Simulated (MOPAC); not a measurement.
**PM6 run of WH2O3F2 (SMILES [O]=[W]([OH])([OH])([F])[F])**

What is the vertical ionisation energy of WH2O3F2 at PM6? 

Program for the calculation: MOPAC 23.2.5.

2 further runs of the same task are left out: 2 set aside as unsound or not needed.

**1. Starting point**

WH2O3F2 has 8 atoms, charge 0, and is taken as a singlet. SMILES: `[O]=[W]([OH])([OH])([F])[F]`. The shape was relaxed beforehand at PM6. This is one conformer, not always the lowest.

Bond lengths: O1–W2 1.749 Å, W2–O3 1.891 Å, W2–O4 1.891 Å, W2–F5 1.868 Å, W2–F6 1.868 Å, O3–H7 0.901 Å, O4–H8 0.900 Å. Some angles: O1–W2–O3 111.7°, O1–W2–O4 111.7°, O1–W2–F5 108.1°, O1–W2–F6 108.1°, O3–W2–O4 91.7°, O3–W2–F5 139.0°, O3–W2–F6 82.5°, O4–W2–F5 82.5°, O4–W2–F6 139.0°, F5–W2–F6 76.1°.

**2. Vibrational wavenumbers at PM6**

File input.mop:

```
force thermo(200,600,200) pm6 aux(precision=6) threads=1
PM6 frequencies

O -1.528072 1 -0.424398 1 1.366949 1
W -0.365529 1 0.211011 1 0.224460 1
O 1.407770 1 0.023779 1 0.853914 1
O -0.048936 1 -0.995622 1 -1.196666 1
F -1.301053 1 1.141941 1 -1.097513 1
F -0.064831 1 2.006904 1 0.641328 1
H 2.217087 1 -0.074330 1 1.236385 1
H 0.023299 1 -1.609295 1 -1.851700 1
```

On the command line:

```bash
$ mopac input.mop
```

input.out (excerpt; [...] marks lines left out):

```text
MOPAC v23.2.5
PM6 CALCULATION RESULTS
[...]
           Empirical Formula: H2 O3 W F2  =     8 atoms
      MOLECULAR POINT GROUP   :   Cs
[...]
 DIPOLE           X         Y         Z       TOTAL
 POINT-CHG.     0.236     2.957     3.597     4.662
 HYBRID         1.540    -0.155    -0.189     1.559
 SUM            1.776     2.801     3.409     4.756
          GRADIENT NORM =   0.06790
[...]
          ZERO POINT ENERGY      17.419 KCAL/MOL
[...]
 FREQUENCY            86.71         W 2 -- O 4         +26.7% (117.8%)      0.2%
[...]
 FREQUENCY           174.28         W 2 -- O 4         +22.2% ( 67.1%)      4.3%
[...]
 FREQUENCY           720.86         W 2 -- O 3         +30.4% ( 80.1%)     95.0%
[...]
 FREQUENCY           886.35         O 1 -- W 2         +96.4% ( 99.5%)    100.0%
[...]
 FREQUENCY          2478.42         O 4 -- H 8         +49.8% ( 70.9%)    100.0%
[...]
 FREQUENCY          2491.26         O 3 -- H 7         +49.7% ( 70.5%)    100.0%
[...]
   TEMP. (K)   PARTITION FUNCTION   H.O.F.    ENTHALPY  HEAT CAPACITY ENTROPY
                                   KCAL/MOL   CAL/MOLE    CAL/K/MOL  CAL/K/MOL
 298.00  VIB.     0.6467D+02                  3297.4132    21.3359    19.3504
         ROT.     0.2254D+06                   888.2803     2.9808    27.4742
         INT.     0.1458D+08                  4185.6935    24.3167    46.8247
         TRA.     0.4334D+28                  1480.4672     4.9680    42.6970
         TOT.                     -298.683    5666.1607    29.2847    89.5216
 200.00  VIB.     0.1036D+02                  1463.4096    15.6771    11.9628
         ROT.     0.1239D+06                   596.1613     2.9808    26.2856
[...]
           FORCE CONSTANT IN CARTESIAN COORDINATES (Millidynes/A)
    ATOM   CHEMICAL       X               Y               Z
   NUMBER   SYMBOL  FORCE CONSTANT  FORCE CONSTANT  FORCE CONSTANT
      1       O        6.835168        0.395968        0.390850
      2       W        9.511958        7.467260        7.326783
      3       O        1.222490        5.943169        0.636171
      4       O        1.224505        0.882533        5.694791
      5       F        0.467515        2.748525        0.403533
      6       F        0.466735        0.306556        2.846281
      7       H        0.486187        3.224172        0.201386
      8       H        0.487194        0.353557        3.070995
[...]
 * JOB ENDED NORMALLY *
[...]
```

Run time: 0.08 s. Hardware: 1 thread of Intel Xeon 6975P-C (Granite Rapids), shared host.

**3. The doublet cation: a single-point energy at PM6**

File input.mop:

```
DISP 1SCF CHARGE=1 PM6 AUX(PRECISION=6) T=10M THREADS=1
F2H2O3W

O     -1.528072 +1    -0.424398 +1     1.366949 +1
W     -0.365529 +1     0.211011 +1     0.224460 +1
O      1.407770 +1     0.023779 +1     0.853914 +1
O     -0.048936 +1    -0.995622 +1    -1.196666 +1
F     -1.301053 +1     1.141941 +1    -1.097513 +1
F     -0.064831 +1     2.006904 +1     0.641328 +1
H      2.217087 +1    -0.074330 +1     1.236385 +1
H      0.023299 +1    -1.609295 +1    -1.851700 +1
```

On the command line:

```bash
$ mopac input.mop
```

input.out (excerpt; [...] marks lines left out):

```text
MOPAC v23.2.5
PM6 CALCULATION RESULTS
[...]
           Empirical Formula: H2 O3 W F2  =     8 atoms
      MOLECULAR POINT GROUP   :   Cs
[...]
     SCF FIELD WAS ACHIEVED
[...]
                              SUM =        -58.86505 KCAL/MOL = FINAL HEAT OF FORMATION
          TOTAL ENERGY            =      -2006.96674 EV
          ELECTRONIC ENERGY       =      -5397.25276 EV
          CORE-CORE REPULSION     =       3390.28602 EV
          COSMO AREA              =        119.43 SQUARE ANGSTROMS
          COSMO VOLUME            =        108.11 CUBIC ANGSTROMS
          IONIZATION POTENTIAL    =         15.954316 EV
          ALPHA SOMO LUMO (EV)    =        -17.186 -4.732
          BETA  SOMO LUMO (EV)    =        -15.954 -9.859
          NO. OF ALPHA ELECTRONS  =         20
          NO. OF BETA  ELECTRONS  =         19
          MOLECULAR WEIGHT        =        271.8608         POINT GROUP:  Cs
[...]
              NET ATOMIC CHARGES AND DIPOLE CONTRIBUTIONS
  ATOM NO.   TYPE          CHARGE      No. of ELECS.   s-Pop       p-Pop       d-Pop
    1          O           0.186140        5.8139     1.72710     4.08676
    2          W           0.989264        5.0107     0.84641     1.16986     2.99447
    3          O          -0.219502        6.2195     1.54884     4.67066
    4          O          -0.221061        6.2211     1.54858     4.67248
    5          F          -0.209173        7.2092     1.90986     5.29931
    6          F          -0.209753        7.2098     1.90984     5.29991
    7          H           0.342017        0.6580     0.65798
    8          H           0.342070        0.6579     0.65793
 DIPOLE           X         Y         Z       TOTAL
 POINT-CHG.     2.171    -5.598     1.250     6.133
 HYBRID         0.592     0.718    -0.780     1.214
 SUM            2.763    -4.880     0.470     5.627
[...]
                    (S**2)  =    0.839800
[...]
 * JOB ENDED NORMALLY *
[...]
```

It took 0.04 s on 1 thread of Intel Xeon 6975P-C (Granite Rapids), shared host.

**4. Results**

At PM6:

| quantity | value |
| --- | --- |
| run 2, PM6: heat of formation | -298.7 kcal/mol |
| run 2, PM6: lowest harmonic wavenumber | 87 cm⁻¹ |
| run 2, PM6: highest harmonic wavenumber | 2491 cm⁻¹ |
| run 2, PM6: zero-point energy | 72.9 kJ/mol |
| doublet cation: total energy | -73.75467 Eh |
| doublet cation: HOMO energy (over α and β) | -15.95 eV |
| doublet cation: LUMO energy (over α and β) | -9.86 eV |
| doublet cation: heat of formation | -58.9 kcal/mol |
| doublet cation: ⟨S²⟩ | 0.840 |
| vertical ionisation energy (to the doublet cation) | 10.399 eV |

What this shows: Removing an electron at fixed nuclei costs 10.40 eV (240 kcal/mol). All 18 modes (run 2, PM6) are real, so the shape is a minimum at this level.
